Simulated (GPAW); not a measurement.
CsLi2:

```
Cs Li
1.0
     3.96633    0.00000    0.00000
    -1.98317    3.43495    0.00000
     0.00000    0.00000   10.02838
Cs Li
1 2
Direct
  0.00000 0.00000 0.00000
  0.33333 0.66667 0.34863
  0.33333 0.66667 0.65137
```

The cell was built by a generator and needn't be a form met in nature.

```yaml
Program: GPAW 26.7.0
Task: relaxation of cell and atoms
Functional: BLYP
Potentials_or_basis: PAW data sets generated in the run's folder for this functional
Cutoff: 800 eV
Basis: pw
k_mesh: 8 × 8 × 3
Occupations: fermi-dirac, width 0.05 eV
Spin: no spin polarisation
```

At the start: pressure 0.4 GPa; volume 45.54 Å³/atom.

Where does the relaxation end?

Over 8 steps the energy falls by 9.5 meV/atom and the volume is 52.70 Å³/atom (+15.7 %); space group P-6m2 (No. 187, to 0.05 Å).

The path:
| step | energy change (eV) | largest force (eV/Å) | pressure (GPa) | volume (Å³) |
| --- | --- | --- | --- | --- |
| 1 | 0.0000 | 0.0065 | 0.37 | 136.63 |
| 2 | -0.0006 | 0.0063 | 0.36 | 136.83 |
| 3 | -0.0268 | 0.0008 | 0.04 | 153.16 |
| 4 | -0.0281 | 0.0000 | -0.01 | 156.76 |
| 5 | -0.0282 | 0.0002 | -0.02 | 157.42 |
| 6 | -0.0282 | 0.0003 | -0.02 | 157.58 |
| 7 | -0.0284 | 0.0006 | -0.03 | 158.00 |
| 8 | -0.0285 | 0.0011 | -0.02 | 158.09 |

Final structure:
```xyz
3
Lattice="4.2494 0.0000 0.0000 -2.1247 3.6801 0.0000 0.0000 0.0000 10.1091" Properties=species:S:1:pos:R:3 pbc="T T T"
Cs    0.0000    0.0000    0.0000
Li    0.0000    2.4534    3.5335
Li    0.0000    2.4534    6.5756
```

Caveat: the real-space grid changes only in steps as the cell moves; the volume moved by over 15 % at a fixed basis, so the end points are rough.

Timing: the BLYP cell relaxation behind this (3 atoms in its input) took 3.8 min (wall time) on one thread of Arm Neoverse V2. The host was shared with other jobs.
